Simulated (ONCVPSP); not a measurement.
**An ONCV potential for osmium, from input to tests**

Task: generate the file, and judge it by its errors in other configurations, its logarithmic derivatives, its ghosts and its cutoff.

Program: ONCVPSP 4.0.1. Reference atom: PBE, scalar-relativistic, spherical and spin-unpolarised. All values are calculated.

### Step 1. The atom and the settings

Typed settings, in words:

| Quantity | Value |
| --- | --- |
| element | osmium (Os, Z = 76) |
| type | optimised norm-conserving Vanderbilt (ONCV) |
| frozen core | [Kr] 4d10 4f14 |
| valence charge | 16 |
| reference configuration | 5s2 5p6 5d6 6s2 |
| partial waves | 5s+6s: rc 1.75 bohr, ncon 4, nbas 7, qcut 7.9 1/bohr, 2 projectors; 5p: rc 1.75 bohr, ncon 5, nbas 8, qcut 9.4 1/bohr, 2 projectors, debl 3.3 Ha; 5d: rc 1.50 bohr, ncon 4, nbas 7, qcut 5.8 1/bohr, 3 projectors, debl 3.7 Ha |
| local potential | polynomial inside 0.95 bohr (lpopt 5, dvloc0 0 Ha) |
| core correction | not asked for |

The nodes and maxima of the atom's own shells, from an earlier all-electron run, set the scale for the radii.

All-electron outer shells of the reference configuration (PBE, scalar-relativistic, ld1.x):

```csv
shell,level (eV),outermost node (bohr),outermost maximum (bohr)
5s,-91.55,0.51,0.91
4f,-51.98,–,0.40
5p,-50.84,0.55,1.03
5d,-6.25,0.60,1.36
6s,-6.15,1.20,2.48
6p,-1.27,1.44,3.56
```

### Step 2. Generating the potential

Os.dat

```
# ATOM AND REFERENCE CONFIGURATION
# atsym  z   nc   nv     iexc    psfile
  Os 76.00   10    4        4      upf
#
#   n    l    f
    1    0    2.00
    2    0    2.00
    2    1    6.00
    3    0    2.00
    3    1    6.00
    3    2   10.00
    4    0    2.00
    4    1    6.00
    4    2   10.00
    4    3   14.00
    5    0    2.00
    5    1    6.00
    5    2    6.00
    6    0    2.00
#
# PSEUDOPOTENTIAL AND OPTIMIZATION
# lmax
    2
#
#   l,   rc,      ep,       ncon, nbas, qcut
    0    1.75    0.00    4    7    7.90
    1    1.75    0.00    5    8    9.40
    2    1.50    0.00    4    7    5.80
#
# LOCAL POTENTIAL
# lloc, lpopt,  rc(5),   dvloc0
    4    5    0.95    0.00
#
# VANDERBILT-KLEINMAN-BYLANDER PROJECTORs
# l, nproj, debl
    0    2    1.80
    1    2    3.30
    2    3    3.70
#
# MODEL CORE CHARGE
# icmod, fcfact, rcfact
    0    0.00    0.00
#
# LOG DERIVATIVE ANALYSIS
# epsh1, epsh2, depsh
   -5.00    5.00    0.04
#
# OUTPUT GRID
# rlmax, drl
    6.00    0.01
#
# TEST CONFIGURATIONS
# ncnf
    4
# nvcnf
#   n    l    f
    4
    5    0    2.00
    5    1    6.00
    5    2    6.00
    6    0    1.00
#
    4
    5    0    2.00
    5    1    6.00
    5    2    6.00
    6    0    0.00
#
    4
    5    0    2.00
    5    1    6.00
    5    2    5.00
    6    0    0.00
#
    4
    5    0    2.00
    5    1    6.00
    5    2    5.00
    6    0    2.00
#
```

Run with:

```bash
$ oncvpsp.x < Os.dat > Os.out
```

What the program wrote to Os.out (without the consistency checks and plot data):

```text
ONCVPSP  (Optimized Norm-Conservinng Vanderbilt PSeudopotential)
scalar-relativistic version 4.0.1

#   n    l    f        energy (Ha)
    1    0    2.00    -2.7150734E+03
    2    0    2.00    -4.7284937E+02
    2    1    6.00    -4.1167993E+02
    3    0    2.00    -1.1003926E+02
    3    1    6.00    -9.2081844E+01
    3    2   10.00    -7.2038625E+01
    4    0    2.00    -2.3222497E+01
    4    1    6.00    -1.7333919E+01
    4    2   10.00    -1.0027450E+01
    4    3   14.00    -1.9101812E+00
    5    0    2.00    -3.3644808E+00
    5    1    6.00    -1.8683286E+00
    5    2    6.00    -2.2987448E-01
    6    0    2.00    -2.2589415E-01

Reference configufation results
  iterations    27
  all-electron total energy (Ha)   -1.72538533D+04

Begin loop to  construct optimized pseudo wave functions
and semi-local pseudopoentials for all angular momenta

Calculating optimized projector #   1

 for l=   0

    Fraction of norm inside rc  0.974567
    Optimizing pswf for qcut=   7.90 a_B^-1,  ecut=  31.24 Ha
    Residual kinetic energy error=  3.62D-07 Ha

    Energy error per electron        Cutoff
         Ha          eV             Ha
         0.01000     0.27211       15.12
         0.00100     0.02721       20.10
         0.00010     0.00272       23.97
         0.00001     0.00027       26.89

Calculating optimized projector #   2

 for l=   0

    Fraction of norm inside rc  0.091688
    Optimizing pswf for qcut=   7.90 a_B^-1,  ecut=  31.24 Ha
    Residual kinetic energy error=  8.73D-07 Ha

    Energy error per electron        Cutoff
         Ha          eV             Ha
         0.01000     0.27211       12.74
         0.00100     0.02721       19.47
         0.00010     0.00272       24.30
         0.00001     0.00027       27.86

   Wellstate for l =  1  n =  7
     eigenvalue =   1.4317
     asymptotic potential =   1.9317
     half-point radius =  3.8372

Calculating optimized projector #   1

 for l=   1

    Fraction of norm inside rc  0.916296
    Optimizing pswf for qcut=   9.40 a_B^-1,  ecut=  44.22 Ha
    Residual kinetic energy error=  5.92D-07 Ha

    Energy error per electron        Cutoff
         Ha          eV             Ha
         0.01000     0.27211       21.81
         0.00100     0.02721       29.63
         0.00010     0.00272       35.26
         0.00001     0.00027       39.43

Calculating optimized projector #   2

 for l=   1

    Fraction of norm inside rc  0.092231
    Optimizing pswf for qcut=   9.40 a_B^-1,  ecut=  44.22 Ha
    Residual kinetic energy error=  4.89D-07 Ha

    Energy error per electron        Cutoff
         Ha          eV             Ha
         0.01000     0.27211       15.92
         0.00100     0.02721       27.63
         0.00010     0.00272       34.20
         0.00001     0.00027       39.05

   Wellstate for l =  2  n =  7
     eigenvalue =   3.4701
     asymptotic potential =   3.9701
     half-point radius =  3.0296

   Wellstate for l =  2  n =  8
     eigenvalue =   7.1701
     asymptotic potential =   7.6701
     half-point radius =  2.8390

Calculating optimized projector #   1

 for l=   2

    Fraction of norm inside rc  0.410574
    Optimizing pswf for qcut=   5.81 a_B^-1,  ecut=  16.90 Ha
    Residual kinetic energy error=  6.17D-04 Ha

    Energy error per electron        Cutoff
         Ha          eV             Ha
         0.01000     0.27211       12.60
         0.00100     0.02721       16.19
         0.00010     0.00272       25.21
         0.00001     0.00027       47.89

Calculating optimized projector #   2

 for l=   2

    Fraction of norm inside rc  0.092082
    Optimizing pswf for qcut=   5.81 a_B^-1,  ecut=  16.90 Ha
    Residual kinetic energy error=  2.61D-03 Ha

    Energy error per electron        Cutoff
         Ha          eV             Ha
         0.01000     0.27211       14.42
         0.00100     0.02721       18.57
         0.00010     0.00272       29.76
         0.00001     0.00027       46.61

Calculating optimized projector #   3

 for l=   2

    Fraction of norm inside rc  0.083313
    Optimizing pswf for qcut=   5.81 a_B^-1,  ecut=  16.90 Ha
    Residual kinetic energy error=  9.10D-03 Ha

    Energy error per electron        Cutoff
         Ha          eV             Ha
         0.01000     0.27211       16.72
         0.00100     0.02721       19.85
         0.00010     0.00272       73.58
         0.00001     0.00027      130.06

Construct Vanderbilt / Kleinmman-Bylander projectors

B matrix Hermiticity error, ll=   0
   1   2    4.7710E-04

  Orthonormal projector coefficients  1.8600E+01  2.2929E+00

B matrix Hermiticity error, ll=   1
   1   2   -4.7356E-04

  Orthonormal projector coefficients  1.5476E+01  1.8242E+00

B matrix Hermiticity error, ll=   2
   1   2   -4.5067E-04
   1   3    7.1460E-04
   2   3    3.3905E-04

  Orthonormal projector coefficients  1.2343E+01  2.9804E+00  6.1408E-01

Pseudoatom total energy  -91.532611

Diagnostic tests using Vanderbilt-Kleinman-Bylander pseudopotentials
  1 or more projectors used as specified by nproj input data

   l    rcore       rmatch      e in        delta e   norm test  slope test

   0   1.7592928   1.8127088  -3.3644808  -0.0000004   1.0001986   1.0001780
   0   1.7592928   1.8127088  -0.2258941   0.0000041   1.0000283   1.0000142

   1   1.7592928   1.8127088  -1.8683286  -0.0000003   1.0001622   1.0001658
   1   1.7592928   1.8127088   1.4316714   0.0000467   1.0003023   1.0003023

   2   1.5058809   1.5516028  -0.2298745   0.0000073   1.0000972   1.0001285
   2   1.5058809   1.5516028   3.4701255   0.0000392   1.0004851   1.0004851
   2   1.5058809   1.5516028   7.1701255   0.0003620   1.0005652   1.0005652

 Testing for bound ghosts
   n   l    E NL Schr. Eq   E Basis Diag.   E Cutoff

   1   0       -3.364481       -3.364474     61.78
       0                       -1.160553     61.78  WARNING - GHOST(-)
   2   0       -0.225890       -0.195088     61.78

   2   1       -1.868329       -1.868326     98.31

   3   2       -0.229867       -0.218649    151.53

 Testing for highly-localized positive-energy ghosts
       l    <radius>/rc     E Basis Diag.   E Cutoff

       1        0.908452       10.145308     98.31  WARNING - GHOST(+)

Test configuration 0

   n   l     f        eae           eps        diff
   1   0  2.0000-2715.07338289
   2   0  2.0000 -472.84936549
   2   1  6.0000 -411.67992553
   3   0  2.0000 -110.03926245
   3   1  6.0000  -92.08184394
   3   2 10.0000  -72.03862519
   4   0  2.0000  -23.22249729
   4   1  6.0000  -17.33391857
   4   2 10.0000  -10.02745036
   4   3 14.0000   -1.91018119
   5   0  2.0000   -3.36448080   -3.36448116   -3.68D-07
   5   1  6.0000   -1.86832863   -1.86832892   -2.92D-07
   5   2  6.0000   -0.22987448   -0.22986720    7.28D-06
   6   0  2.0000   -0.22589415   -0.22589004    4.11D-06

    Total energies and differences
      AE_ref= -1.72538533D+04  AE_tst= -1.72538533D+04  dif=  0.00D+00
      PS_ref= -9.15326113D+01  PS_tst= -9.15326113D+01  dif= -4.55D-13
      PSP excitation error=  4.55D-13

Test configuration 1

   n   l     f        eae           eps        diff
   1   0  2.0000-2715.37036965
   2   0  2.0000 -473.14411200
   2   1  6.0000 -411.97472877
   3   0  2.0000 -110.33436812
   3   1  6.0000  -92.37695357
   3   2 10.0000  -72.33356469
   4   0  2.0000  -23.51781572
   4   1  6.0000  -17.62919982
   4   2 10.0000  -10.32261326
   4   3 14.0000   -2.20533468
   5   0  2.0000   -3.66027807   -3.66093018   -6.52D-04
   5   1  6.0000   -2.16520566   -2.16541826   -2.13D-04
   5   2  6.0000   -0.51959560   -0.51950470    9.09D-05
   6   0  1.0000   -0.48294298   -0.48294410   -1.11D-06

    Total energies and differences
      AE_ref= -1.72538533D+04  AE_tst= -1.72535014D+04  dif=  3.52D-01
      PS_ref= -9.15326113D+01  PS_tst= -9.11805229D+01  dif=  3.52D-01
      PSP excitation error= -1.30D-04

Test configuration 2

   n   l     f        eae           eps        diff
   1   0  2.0000-2715.70820885
   2   0  2.0000 -473.47894437
   2   1  6.0000 -412.30964734
   3   0  2.0000 -110.66934890
   3   1  6.0000  -92.71194032
   3   2 10.0000  -72.66837248
   4   0  2.0000  -23.85293710
   4   1  6.0000  -17.96426499
   4   2 10.0000  -10.65750964
   4   3 14.0000   -2.54008427
   5   0  2.0000   -3.99490762   -3.99655451   -1.65D-03
   5   1  6.0000   -2.50006319   -2.50061639   -5.53D-04
   5   2  6.0000   -0.84242710   -0.84218061    2.46D-04

    Total energies and differences
      AE_ref= -1.72538533D+04  AE_tst= -1.72528797D+04  dif=  9.74D-01
      PS_ref= -9.15326113D+01  PS_tst= -9.05587290D+01  dif=  9.74D-01
      PSP excitation error= -3.16D-04

Test configuration 3

   n   l     f        eae           eps        diff
   1   0  2.0000-2716.21560750
   2   0  2.0000 -473.98818263
   2   1  6.0000 -412.81890238
   3   0  2.0000 -111.17600786
   3   1  6.0000  -93.21860051
   3   2 10.0000  -73.17551167
   4   0  2.0000  -24.35850478
   4   1  6.0000  -18.46982775
   4   2 10.0000  -11.16310435
   4   3 14.0000   -3.04472012
   5   0  2.0000   -4.49186805   -4.49468336   -2.82D-03
   5   1  6.0000   -2.98701657   -2.98835122   -1.33D-03
   5   2  5.0000   -1.28566109   -1.28563200    2.91D-05

    Total energies and differences
      AE_ref= -1.72538533D+04  AE_tst= -1.72518196D+04  dif=  2.03D+00
      PS_ref= -9.15326113D+01  PS_tst= -8.94986058D+01  dif=  2.03D+00
      PSP excitation error= -3.35D-04

Test configuration 4

   n   l     f        eae           eps        diff
   1   0  2.0000-2715.48331546
   2   0  2.0000 -473.26201483
   2   1  6.0000 -412.09252323
   3   0  2.0000 -110.45049397
   3   1  6.0000  -92.49307206
   3   2 10.0000  -72.45020812
   4   0  2.0000  -23.63318241
   4   1  6.0000  -17.74464688
   4   2 10.0000  -10.43830645
   4   3 14.0000   -2.32059445
   5   0  2.0000   -3.77067321   -3.77084133   -1.68D-04
   5   1  6.0000   -2.26788248   -2.26822988   -3.47D-04
   5   2  5.0000   -0.59508652   -0.59529195   -2.05D-04
   6   0  2.0000   -0.52103114   -0.52095686    7.43D-05

    Total energies and differences
      AE_ref= -1.72538533D+04  AE_tst= -1.72534462D+04  dif=  4.07D-01
      PS_ref= -9.15326113D+01  PS_tst= -9.11254064D+01  dif=  4.07D-01
      PSP excitation error= -8.04D-05
```

It took 3.4 s on 1 thread of Intel Xeon 6975P-C, shared host.

Partial waves on a coarse radial grid (AE all-electron, PS pseudo):

```tsv
r (bohr)	5p AE	5p PS	5d AE	5d PS
0.088	0.1149	0.0120	0.2249	0.0012
0.175	0.2945	0.0483	0.1075	0.0094
0.262	-0.2692	0.1113	-0.2078	0.0302
0.350	-0.5669	0.2034	-0.3637	0.0679
0.438	-0.4414	0.3229	-0.3233	0.1238
0.525	-0.1004	0.4618	-0.1699	0.1961
0.612	0.2793	0.6107	0.0244	0.2819
0.700	0.6078	0.7576	0.2188	0.3773
0.788	0.8469	0.8858	0.3895	0.4748
0.875	0.9948	0.9819	0.5270	0.5663
0.962	1.0673	1.0399	0.6325	0.6468
1.050	1.0815	1.0579	0.7094	0.7126
1.138	1.0534	1.0388	0.7605	0.7603
1.225	0.9977	0.9910	0.7902	0.7895
1.312	0.9257	0.9234	0.8033	0.8030
1.400	0.8443	0.8438	0.8033	0.8032
1.487	0.7614	0.7613	0.7937	0.7936
1.575	0.6791	0.6790	0.7766	0.7765
1.662	0.6017	0.6016	0.7545	0.7544
1.750	0.5290	0.5289	0.7285	0.7285
1.838	0.4626	0.4625	0.7002	0.7001
1.925	0.4034	0.4034	0.6709	0.6708
2.012	0.3506	0.3505	0.6409	0.6408
2.100	0.3033	0.3032	0.6104	0.6104
2.188	0.2617	0.2616	0.5803	0.5803
2.275	0.2256	0.2256	0.5511	0.5510
```

### Step 3. Transferability, from the output's test configurations

The tests as a table, with energies relative to 5s2 5p6 5d6 6s2.

| valence configuration | charge | ΔE all-electron (eV) | error AE − PS (meV) |
| --- | --- | --- | --- |
| 5s2 5p6 5d6 6s1 | +1 | 9.577 | -3.5 |
| 5s2 5p6 5d6 6s0 | +2 | 26.492 | -8.6 |
| 5s2 5p6 5d5 6s0 | +3 | 55.339 | -9.1 |
| 5s2 5p6 5d5 6s2 | +1 | 11.078 | -2.2 |

### Step 4. Does it scatter like the atom?

Taken from the files of the generation run. The phase is arctan(r·R′/R) of the radial function R, unwrapped, with energies in Ha. A pole is an energy at which the radial function vanishes at the test radius. The pseudo phase is shifted by a multiple of π to meet the all-electron one at the reference energy. Levels narrower than the energy grid can be missing from the poles. The last column is the largest difference on the grid between −0.5 and +0.5 Ha.

| channel | radius (bohr) | reference (Ha) | poles AE | poles PS | window around the reference with phases within 0.05 rad (Ha) | largest difference near zero (rad) |
| --- | --- | --- | --- | --- | --- | --- |
| s | 1.78 | -0.23 | -3.12 | -3.12, -1.16 | above -1.1 | 0.001 |
| p | 1.78 | -1.87 | -1.35 | -1.35 | the whole range | 0.000 |
| d | 1.52 | -0.23 | 2.35 | 2.35 | the whole range | 0.000 |

Phases (rad) along the scan:

```tsv
E (Ha)	s AE	s PS	d AE	d PS
-4.96	1.253	4.395	1.272	1.272
-4.48	1.174	4.315	1.246	1.246
-4.00	0.921	4.062	1.213	1.212
-3.52	-1.022	2.119	1.169	1.169
-3.04	-1.609	1.532	1.107	1.107
-2.56	-1.739	1.403	1.016	1.016
-2.08	-1.819	1.322	0.868	0.868
-1.60	-1.897	1.244	0.601	0.600
-1.12	-1.996	-1.992	0.101	0.101
-0.64	-2.149	-2.149	-0.547	-0.547
-0.16	-2.430	-2.430	-0.988	-0.988
0.32	-2.985	-2.984	-1.222	-1.222
0.80	-3.692	-3.690	-1.358	-1.358
1.28	-4.122	-4.121	-1.446	-1.446
1.76	-4.336	-4.335	-1.510	-1.510
2.24	-4.456	-4.455	-1.560	-1.560
2.72	-4.532	-4.532	-1.604	-1.604
3.20	-4.586	-4.585	-1.645	-1.645
3.68	-4.626	-4.626	-1.686	-1.686
4.16	-4.659	-4.658	-1.732	-1.732
4.64	-4.686	-4.686	-1.786	-1.786
```

### Step 5. Plane-wave cutoff and ghosts

From the same output: the cutoffs (Ha) at which the residual kinetic energy of the hardest occupied pseudo-wave falls to 1 and 0.1 mHa per electron are 30 Ha and 35 Ha.

The program's own ghost test: GHOST(-) flagged for s at -31.6 eV; GHOST(+) flagged for p at 276.1 eV.

Cutoff (Ha) at which the first wave of each channel reaches a given error (Ha per electron):

```tsv
error	s	p	d
1.0e-02	15.1	21.8	12.6
3.2e-03	17.8	26.1	14.4
1.0e-03	20.1	29.6	16.2
3.2e-04	22.1	32.7	17.9
1.0e-04	24.0	35.3	25.2
3.2e-05	25.5	37.4	31.3
1.0e-05	26.9	39.4	47.9
```

### Step 6. Outcome

```
                                                quantity                          value
  cutoffs for 1 and 0.1 mHa per electron, occupied waves                30 Ha and 35 Ha
                                            bound ghosts                 s at -31.58 eV
                                          GHOST(+) flags                    p at 276 eV
                            largest test error (AE − PS)  -9.1 meV, for 5s2 5p6 5d5 6s0
largest phase difference near zero energy, channels read                      0.001 rad
```

It has a bound ghost (s), a state that the atom doesn't have, and that rules the file out. By total energies transferability is good: the largest error is 9.1 meV on 55.3 eV, for 5s2 5p6 5d5 6s0. Atomic tests can pass in spite of a ghost, since they solve only for the levels asked. It counts as of middling hardness, with 30 Ha needed at the looser tolerance. At the looser tolerance the 5p wave is the slowest; 5s needs 20 Ha. Near zero energy the phases of the channels with partial waves agree within 0.001 rad. The pseudo curves have a pole with no partner nearby in the atom's: s at -1.16 Ha. The program also flags highly localised states, GHOST(+) (p). These are tests on the free atom; a crystal test is still owed.
